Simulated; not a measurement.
## H7P3Si2, SMILES P[Si@H]1[P@@H][SiH2][P@@H]1: a ladder of methods at one geometry, step by step

With the program through its Python package.

Notebook, run cell by cell (the value of a cell's last expression is shown):

In [1]:
```python
from pathlib import Path

import dft as az
import numpy as np
```

In [2]:
```python
BASIS = "def2-SVP"

geometry_ang = [
    ("P", [2.4607, -0.4901, 0.6606]),
    ("Si", [0.7437, -0.6012, -0.6805]),
    ("P", [-1.0364, -1.5412, 0.1897]),
    ("Si", [-1.3989, 0.5167, 0.8927]),
    ("P", [-0.3361, 1.3008, -0.8769]),
    ("H", [3.1851, 0.5074, -0.0323]),
    ("H", [1.9223, 0.3953, 1.6222]),
    ("H", [1.0757, -1.1717, -2.003]),
    ("H", [-1.8522, -1.476, -0.9615]),
    ("H", [-2.834, 0.8755, 0.8925]),
    ("H", [-0.6557, 0.8128, 2.1382]),
    ("H", [-1.2742, 0.8716, -1.8417]),
]
h7p3si2 = az.Crystal.molecule()
for symbol, xyz in geometry_ang:
    h7p3si2 = h7p3si2.atom(symbol, xyz)
```

In [3]:
```python
job = h7p3si2.calculation().basis(gaussian=BASIS)
```

In [4]:
```python
print("functional    E (Ha)        dipole (D)   HOMO (eV)  LUMO (eV)")
for name in ["r2scan", "lda", "lc_wpbe", "pbe"]:
    rep = job.functional(name).forces().orbitals().run(threads=1, runs_dir="runs").report
    lines = Path(rep["orbitals_path"]).read_text().splitlines()
    field_of = lambda key: [line.split("=")[1].strip() for line in lines if line.startswith(key)]
    orbitals = [(27.211386 * float(e), s, float(n)) for e, s, n in zip(field_of("Ene="), field_of("Spin="), field_of("Occup="))]
    homo = max(e for e, _, n in orbitals if n > 0.5)
    lumo = min(e for e, _, n in orbitals if n < 0.5)
    dipole = 4.803205 * np.linalg.norm(rep["charge_distribution"]["dipole_moment_e_ang"])
    print(f"{name:10s} {rep['free_energy_ev'] / 27.211386246:14.6f} {dipole:9.3f} {homo:11.3f} {lumo:10.3f}")
```
```text
functional    E (Ha)        dipole (D)   HOMO (eV)  LUMO (eV)
r2scan       -1606.627355     0.818      -4.990     -1.430
lda          -1600.601061     0.782      -4.801     -1.683
lc_wpbe      -1606.250784     0.892      -8.310      1.358
pbe          -1605.965198     0.730      -4.747     -1.576
```

Caveats:
- The settings weren't tested for convergence.
- The geometry is a force-field or estimated start, not a minimum of this method, and the basis set is short of its limit. A lower total doesn't mark the better method: functionals have no common bound, and MP2 and coupled cluster aren't variational.
- Levels such as HOMO and LUMO are orbital energies: with these approximate functionals they aren't the ionisation energy and electron affinity, and their gap isn't the fundamental gap.
- Hardware and time: 9.4 s on 1 thread of AMD EPYC 9R45 96-Core Processor (Zen 5), on a shared host, peak memory 0.35 GiB.

(Lines on the test bed's own set-up are left out of the output.)
